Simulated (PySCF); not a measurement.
# IF with other numerical set-ups, part 2 of 3

PySCF 2.14.0; each run moves one setting of the base script, with the edits that it forces. Earlier steps stand in the parts before.

## (4) Def2-svp

Edit 2 changes basis set: def2-svpd → def2-svp.

input.py

```python
from pyscf import gto, scf
from pyscf.geomopt.geometric_solver import optimize

mol = gto.M(
    atom='I 0 0 0; F 0 0 1.925',
    basis='def2-svp',
    ecp={'I': 'def2-svp'},
    charge=0,
    spin=0,
    verbose=4,
)
mf = scf.RHF(mol)
mf.kernel()
mol_eq = optimize(mf, maxsteps=30)
print('optimised geometry (angstrom)')
print(mol_eq.tostring('raw'))
print('orbital energies (hartree):', mf.mo_energy[..., max(0, mol.nelec[1]-3):mol.nelec[0]+3].round(4))
```

On the command line:

```bash
> OMP_NUM_THREADS=1 python input.py
```

Output:

```text
PySCF version 2.14.0

[INPUT] verbose = 4
[INPUT] num. atoms = 2
[INPUT] num. electrons = 34
[INPUT] charge = 0
[INPUT] spin (= nelec alpha-beta = 2S) = 0
[INPUT] symmetry False subgroup None
[INPUT] Mole.unit = angstrom
[INPUT] Symbol           X                Y                Z      unit          X                Y                Z       unit  Magmom
[INPUT]  1 I      0.000000000000   0.000000000000   0.000000000000 AA    0.000000000000   0.000000000000   0.000000000000 Bohr   0.0
[INPUT]  2 F      0.000000000000   0.000000000000   1.925000000000 AA    0.000000000000   0.000000000000   3.637722789788 Bohr   0.0

nuclear repulsion = 61.8518817958442
number of shells = 16
number of NR pGTOs = 85
number of NR cGTOs = 40
basis = def2-svp
ecp = {'I': 'def2-svp'}

******** <class 'pyscf.scf.hf.RHF'> ********
method = RHF
initial guess = minao
damping factor = 0
level_shift factor = 0
DIIS = <class 'pyscf.scf.diis.CDIIS'>
diis_start_cycle = 1
diis_space = 8
diis_damp = 0
SCF conv_tol = 1e-09
SCF conv_tol_grad = None
SCF max_cycles = 50
direct_scf = True
direct_scf_tol = 1e-13
Set gradient conv threshold to 3.16228e-05
Initial guess from minao.
init E= -363.929369800295
  HOMO = -1.07741254244225  LUMO = -0.915965484475091  gap/eV = 4.39320
cycle= 1 E= -395.162029242058  delta_E= -31.2  |g|= 2.06  |ddm|= 7.39
  HOMO = -0.16724783838573  LUMO = 0.1243851002783  gap/eV = 7.93574
cycle= 2 E= -395.823413881274  delta_E= -0.661  |g|= 0.936  |ddm|= 3.86
  HOMO = -0.374904871603502  LUMO = 0.0337844774963614  gap/eV = 11.12100
cycle= 3 E= -395.944516057678  delta_E= -0.121  |g|= 0.178  |ddm|= 0.827
  HOMO = -0.398506829457234  LUMO = 0.00902724624210194  gap/eV = 11.08957
cycle= 4 E= -395.950857328537  delta_E= -0.00634  |g|= 0.0687  |ddm|= 0.151
  HOMO = -0.401432759439802  LUMO = 0.0139308501304498  gap/eV = 11.30262
cycle= 5 E= -395.951794990986  delta_E= -0.000938  |g|= 0.0159  |ddm|= 0.0433
  HOMO = -0.402646025230653  LUMO = 0.0139412765237381  gap/eV = 11.33592
cycle= 6 E= -395.951962370248  delta_E= -0.000167  |g|= 0.00273  |ddm|= 0.0335
  HOMO = -0.402716680501125  LUMO = 0.0137691889167684  gap/eV = 11.33316
cycle= 7 E= -395.951966710404  delta_E= -4.34e-06  |g|= 0.000305  |ddm|= 0.00604
  HOMO = -0.402747695679977  LUMO = 0.0137368827059277  gap/eV = 11.33312
cycle= 8 E= -395.951966750027  delta_E= -3.96e-08  |g|= 6.06e-05  |ddm|= 0.0006
  HOMO = -0.402750056870672  LUMO = 0.0137318785885725  gap/eV = 11.33305
cycle= 9 E= -395.95196675103  delta_E= -1e-09  |g|= 5.61e-06  |ddm|= 7.54e-05
  HOMO = -0.40274991963015  LUMO = 0.013731861065569  gap/eV = 11.33305
cycle= 10 E= -395.951966751042  delta_E= -1.25e-11  |g|= 1.07e-06  |ddm|= 8.06e-06
  HOMO = -0.402750020690274  LUMO = 0.0137318666223436  gap/eV = 11.33305
Extra cycle  E= -395.951966751043  delta_E= -3.41e-13  |g|= 3.69e-07  |ddm|= 1.37e-06
converged SCF energy = -395.951966751043
Create scanner for <class 'pyscf.grad.rhf.Gradients'>
Create scanner for <class 'pyscf.scf.hf.RHF'>
input.py

Current date and time:

#|     Arguments passed to driver run_optimizer():      |#
logIni                    <dir>
maxiter                   30
----------------------------------------------------------
Custom engine selected.
Bonds will be generated from interatomic distances less than 1.20 times sum of covalent radii
6 internal coordinates being used (instead of 6 Cartesians)
Internal coordinate system (atoms numbered from 1):
Distance 1-2
Translation-X 1-2
Translation-Y 1-2
Translation-Z 1-2
Rotation-A 1-2
Rotation-B 1-2
Rotation-C 1-2
> ===== Optimization Info: ====
> Job type: Energy minimization
> Maximum number of optimization cycles: 30
> Initial / maximum trust radius (Angstrom): 0.100 / 0.300
> Convergence Criteria:
> Will converge when all 5 criteria are reached:
>  |Delta-E| < 1.00e-06
>  RMS-Grad  < 3.00e-04
>  Max-Grad  < 4.50e-04
>  RMS-Disp  < 1.20e-03
>  Max-Disp  < 1.80e-03
> === End Optimization Info ===

Geometry optimization cycle 1
Cartesian coordinates (Angstrom)
 Atom        New coordinates             dX        dY        dZ
   I   0.000000   0.000000   0.000000    0.000000  0.000000  0.000000
   F   0.000000   0.000000   1.925000    0.000000  0.000000  0.000000

WARN: Mole.unit (angstrom) is changed to Bohr

New geometry
   1 I      0.000000000000   0.000000000000   0.000000000000 AA    0.000000000000   0.000000000000   0.000000000000 Bohr
   2 F      0.000000000000   0.000000000000   1.925000000000 AA    0.000000000000   0.000000000000   3.637722789788 Bohr

******** <class 'pyscf.scf.hf.RHF_Scanner'> ********
method = RHF_Scanner
initial guess = minao
damping factor = 0
level_shift factor = 0
DIIS = <class 'pyscf.scf.diis.CDIIS'>
diis_start_cycle = 1
diis_space = 8
diis_damp = 0
SCF conv_tol = 1e-09
SCF conv_tol_grad = None
SCF max_cycles = 50
direct_scf = True
direct_scf_tol = 1e-13
Set gradient conv threshold to 3.16228e-05
init E= -395.951966751043
  HOMO = -0.402750007566651  LUMO = 0.0137318669370607  gap/eV = 11.33305
cycle= 1 E= -395.951966751043  delta_E= -4.55e-13  |g|= 2.54e-07  |ddm|= 5.68e-07
  HOMO = -0.402750023370549  LUMO = 0.0137318755441704  gap/eV = 11.33305
Extra cycle  E= -395.951966751043  delta_E= 1.14e-13  |g|= 1.4e-07  |ddm|= 2.85e-07
converged SCF energy = -395.951966751043

******** <class 'pyscf.grad.rhf.Gradients_Scanner'> for <class 'pyscf.scf.hf.RHF_Scanner'> ********
unit = Eh/Bohr
--------------- RHF_Scanner gradients ---------------
         x                y                z
0 I     0.0000000000     0.0000000000    -0.0069052051
1 F    -0.0000000000    -0.0000000000     0.0069052051
----------------------------------------------
cycle 1: E = -395.951966751  dE = -395.952  norm(grad) = 0.00976543
Step    0 : Gradient = 6.905e-03/6.905e-03 (rms/max) Energy = -395.9519667510
Hessian Eigenvalues: 5.00000e-02 5.00000e-02 5.00000e-02 ... 5.00000e-02 5.00000e-02 1.83093e-01

Geometry optimization cycle 2
Cartesian coordinates (Angstrom)
 Atom        New coordinates             dX        dY        dZ
   I  -0.000000  -0.000000   0.009979   -0.000000 -0.000000  0.009979
   F   0.000000   0.000000   1.915021    0.000000  0.000000 -0.009979
New geometry
   1 I     -0.000000000000  -0.000000000000   0.009978721957 AA   -0.000000000000  -0.000000000000   0.018857051572 Bohr
   2 F      0.000000000000   0.000000000000   1.915021278043 AA    0.000000000000   0.000000000000   3.618865738215 Bohr

******** <class 'pyscf.scf.hf.RHF_Scanner'> ********
method = RHF_Scanner
initial guess = minao
damping factor = 0
level_shift factor = 0
DIIS = <class 'pyscf.scf.diis.CDIIS'>
diis_start_cycle = 1
diis_space = 8
diis_damp = 0
SCF conv_tol = 1e-09
SCF conv_tol_grad = None
SCF max_cycles = 50
direct_scf = True
direct_scf_tol = 1e-13
Set gradient conv threshold to 3.16228e-05
init E= -395.959817063237
  HOMO = -0.399963928957071  LUMO = 0.0192270531668122  gap/eV = 11.40677
cycle= 1 E= -395.952010250359  delta_E= 0.00781  |g|= 0.00613  |ddm|= 0.0233
  HOMO = -0.401080527361244  LUMO = 0.0182999723695119  gap/eV = 11.41192
cycle= 2 E= -395.952020183011  delta_E= -9.93e-06  |g|= 0.00252  |ddm|= 0.00759
  HOMO = -0.401127310367449  LUMO = 0.0184032606127005  gap/eV = 11.41601
cycle= 3 E= -395.95202147466  delta_E= -1.29e-06  |g|= 0.000746  |ddm|= 0.00226
  HOMO = -0.401139412782155  LUMO = 0.0183517994650124  gap/eV = 11.41494
cycle= 4 E= -395.952021727222  delta_E= -2.53e-07  |g|= 0.000433  |ddm|= 0.000941
  HOMO = -0.401171940663136  LUMO = 0.0183424497663509  gap/eV = 11.41557
cycle= 5 E= -395.952021800756  delta_E= -7.35e-08  |g|= 6.64e-05  |ddm|= 0.00066
  HOMO = -0.401169966402971  LUMO = 0.0183445325364957  gap/eV = 11.41557
cycle= 6 E= -395.952021803909  delta_E= -3.15e-09  |g|= 1.25e-05  |ddm|= 0.000158
  HOMO = -0.401172309703072  LUMO = 0.0183425180983612  gap/eV = 11.41558
cycle= 7 E= -395.952021803989  delta_E= -8.04e-11  |g|= 2.01e-06  |ddm|= 3.06e-05
  HOMO = -0.4011720315774  LUMO = 0.018342814268955  gap/eV = 11.41558
Extra cycle  E= -395.952021803991  delta_E= -1.59e-12  |g|= 6.49e-07  |ddm|= 2.89e-06
converged SCF energy = -395.952021803991

******** <class 'pyscf.grad.rhf.Gradients_Scanner'> for <class 'pyscf.scf.hf.RHF_Scanner'> ********
unit = Eh/Bohr
--------------- RHF_Scanner gradients ---------------
         x                y                z
0 I    -0.0000000000    -0.0000000000     0.0041653835
1 F     0.0000000000     0.0000000000    -0.0041653835
----------------------------------------------
cycle 2: E = -395.952021804  dE = -5.50529e-05  norm(grad) = 0.00589074
Step    1 : Displace = 9.979e-03/9.979e-03 (rms/max) Trust = 1.000e-01 (=) Grad = 4.165e-03/4.165e-03 (rms/max) E (change) = -395.9520218040 (-5.505e-05) Quality = 0.423
Hessian Eigenvalues: 5.00000e-02 5.00000e-02 5.00000e-02 ... 5.00000e-02 5.00000e-02 2.93540e-01

Geometry optimization cycle 3
Cartesian coordinates (Angstrom)
 Atom        New coordinates             dX        dY        dZ
   I  -0.000000  -0.000000   0.006224    0.000000  0.000000 -0.003755
   F   0.000000   0.000000   1.918776   -0.000000 -0.000000  0.003755
New geometry
   1 I     -0.000000000000  -0.000000000000   0.006224160639 AA   -0.000000000000  -0.000000000000   0.011761958964 Bohr
   2 F      0.000000000000   0.000000000000   1.918775839361 AA    0.000000000000   0.000000000000   3.625960830824 Bohr

******** <class 'pyscf.scf.hf.RHF_Scanner'> ********
method = RHF_Scanner
initial guess = minao
damping factor = 0
level_shift factor = 0
DIIS = <class 'pyscf.scf.diis.CDIIS'>
diis_start_cycle = 1
diis_space = 8
diis_damp = 0
SCF conv_tol = 1e-09
SCF conv_tol_grad = None
SCF max_cycles = 50
direct_scf = True
direct_scf_tol = 1e-13
Set gradient conv threshold to 3.16228e-05
init E= -395.949235511069
  HOMO = -0.402205168265045  LUMO = 0.0162910893956898  gap/eV = 11.38786
cycle= 1 E= -395.95204864055  delta_E= -0.00281  |g|= 0.00229  |ddm|= 0.00882
  HOMO = -0.401809712574502  LUMO = 0.0166157036703467  gap/eV = 11.38594
cycle= 2 E= -395.952050042835  delta_E= -1.4e-06  |g|= 0.000943  |ddm|= 0.00286
  HOMO = -0.401787239273642  LUMO = 0.0165816973653357  gap/eV = 11.38440
cycle= 3 E= -395.952050224872  delta_E= -1.82e-07  |g|= 0.000281  |ddm|= 0.000852
  HOMO = -0.401782129023726  LUMO = 0.0166019053577422  gap/eV = 11.38481
cycle= 4 E= -395.952050261064  delta_E= -3.62e-08  |g|= 0.000165  |ddm|= 0.000357
  HOMO = -0.401769761993803  LUMO = 0.016605416726506  gap/eV = 11.38457
cycle= 5 E= -395.95205027164  delta_E= -1.06e-08  |g|= 2.52e-05  |ddm|= 0.00025
  HOMO = -0.401770478631747  LUMO = 0.0166045663511127  gap/eV = 11.38456
cycle= 6 E= -395.952050272095  delta_E= -4.55e-10  |g|= 4.64e-06  |ddm|= 6.07e-05
  HOMO = -0.401769579067405  LUMO = 0.0166052850949221  gap/eV = 11.38456
Extra cycle  E= -395.952050272104  delta_E= -9.49e-12  |g|= 1.75e-06  |ddm|= 8.41e-06
converged SCF energy = -395.952050272104

******** <class 'pyscf.grad.rhf.Gradients_Scanner'> for <class 'pyscf.scf.hf.RHF_Scanner'> ********
unit = Eh/Bohr
--------------- RHF_Scanner gradients ---------------
         x                y                z
0 I     0.0000000000     0.0000000000    -0.0001269695
1 F    -0.0000000000    -0.0000000000     0.0001269695
----------------------------------------------
cycle 3: E = -395.952050272  dE = -2.84681e-05  norm(grad) = 0.000179562
Step    2 : Displace = 3.755e-03/3.755e-03 (rms/max) Trust = 1.000e-01 (=) Grad = 1.270e-04/1.270e-04 (rms/max) E (change) = -395.9520502721 (-2.847e-05) Quality = 0.963
Hessian Eigenvalues: 5.00000e-02 5.00000e-02 5.00000e-02 ... 5.00000e-02 5.00000e-02 3.02487e-01

Geometry optimization cycle 4
Cartesian coordinates (Angstrom)
 Atom        New coordinates             dX        dY        dZ
   I  -0.000000  -0.000000   0.006335   -0.000000 -0.000000  0.000111
   F   0.000000   0.000000   1.918665    0.000000  0.000000 -0.000111
New geometry
   1 I     -0.000000000000  -0.000000000000   0.006335222063 AA   -0.000000000000  -0.000000000000   0.011971834638 Bohr
   2 F      0.000000000000   0.000000000000   1.918664777937 AA    0.000000000000   0.000000000000   3.625750955151 Bohr

******** <class 'pyscf.scf.hf.RHF_Scanner'> ********
method = RHF_Scanner
initial guess = minao
damping factor = 0
level_shift factor = 0
DIIS = <class 'pyscf.scf.diis.CDIIS'>
diis_start_cycle = 1
diis_space = 8
diis_damp = 0
SCF conv_tol = 1e-09
SCF conv_tol_grad = None
SCF max_cycles = 50
direct_scf = True
direct_scf_tol = 1e-13
Set gradient conv threshold to 3.16228e-05
init E= -395.952134423605
  HOMO = -0.401739016297681  LUMO = 0.0166661415494964  gap/eV = 11.38538
cycle= 1 E= -395.952050297792  delta_E= 8.41e-05  |g|= 6.8e-05  |ddm|= 0.000261
  HOMO = -0.401750922466884  LUMO = 0.0166562080391834  gap/eV = 11.38544
cycle= 2 E= -395.95205029901  delta_E= -1.22e-09  |g|= 2.83e-05  |ddm|= 8.47e-05
  HOMO = -0.401751552195667  LUMO = 0.0166572971411263  gap/eV = 11.38548
cycle= 3 E= -395.952050299171  delta_E= -1.61e-10  |g|= 8.27e-06  |ddm|= 2.53e-05
  HOMO = -0.401751671079047  LUMO = 0.0166565978355067  gap/eV = 11.38547
Extra cycle  E= -395.952050299199  delta_E= -2.77e-11  |g|= 6.7e-06  |ddm|= 1.15e-05
converged SCF energy = -395.952050299199

******** <class 'pyscf.grad.rhf.Gradients_Scanner'> for <class 'pyscf.scf.hf.RHF_Scanner'> ********
unit = Eh/Bohr
--------------- RHF_Scanner gradients ---------------
         x                y                z
0 I     0.0000000000    -0.0000000000    -0.0000014841
1 F    -0.0000000000     0.0000000000     0.0000014841
----------------------------------------------
cycle 4: E = -395.952050299  dE = -2.70948e-08  norm(grad) = 2.09889e-06
Step    3 : Displace = 1.111e-04/1.111e-04 (rms/max) Trust = 1.414e-01 (+) Grad = 1.484e-06/1.484e-06 (rms/max) E (change) = -395.9520502992 (-2.709e-08) Quality = 1.017
Hessian Eigenvalues: 5.00000e-02 5.00000e-02 5.00000e-02 ... 5.00000e-02 5.00000e-02 3.02487e-01
Converged! =D

    #| If this code has benefited your research, please support us by citing: |#
    #| Wang, L.-P.; Song, C.C. (2016) "Geometry optimization made simple with |#
    #| translation and rotation coordinates", J. Chem, Phys. 144, 214108.     |#
    #|                                     |#
optimised geometry (angstrom)
I          -0.00000000       -0.00000000        0.00633522
F           0.00000000        0.00000000        1.91866478
orbital energies (hartree): [-0.6166 -0.4028 -0.4028  0.0137  0.3916  0.5329]
```

It took 3.8 s on 1 thread of Arm Neoverse V2, shared host.

This run: at the starting geometry E(SCF) = -395.951967 Eh, 10 cycles, optimised bond 1.912 Å in 4 steps; the optimisation lowers the energy by 0.002 eV.

The steps of the relaxation:

```csv
step,energy from step 1 (hartree)
1,0.000000
2,-0.000055
3,-0.000084
4,-0.000084
```

The bond:

```csv
bond,before (Å),after (Å),change (Å)
I1–F2,1.925,1.912,-0.013
```

(Continued in part 3 of 3.)
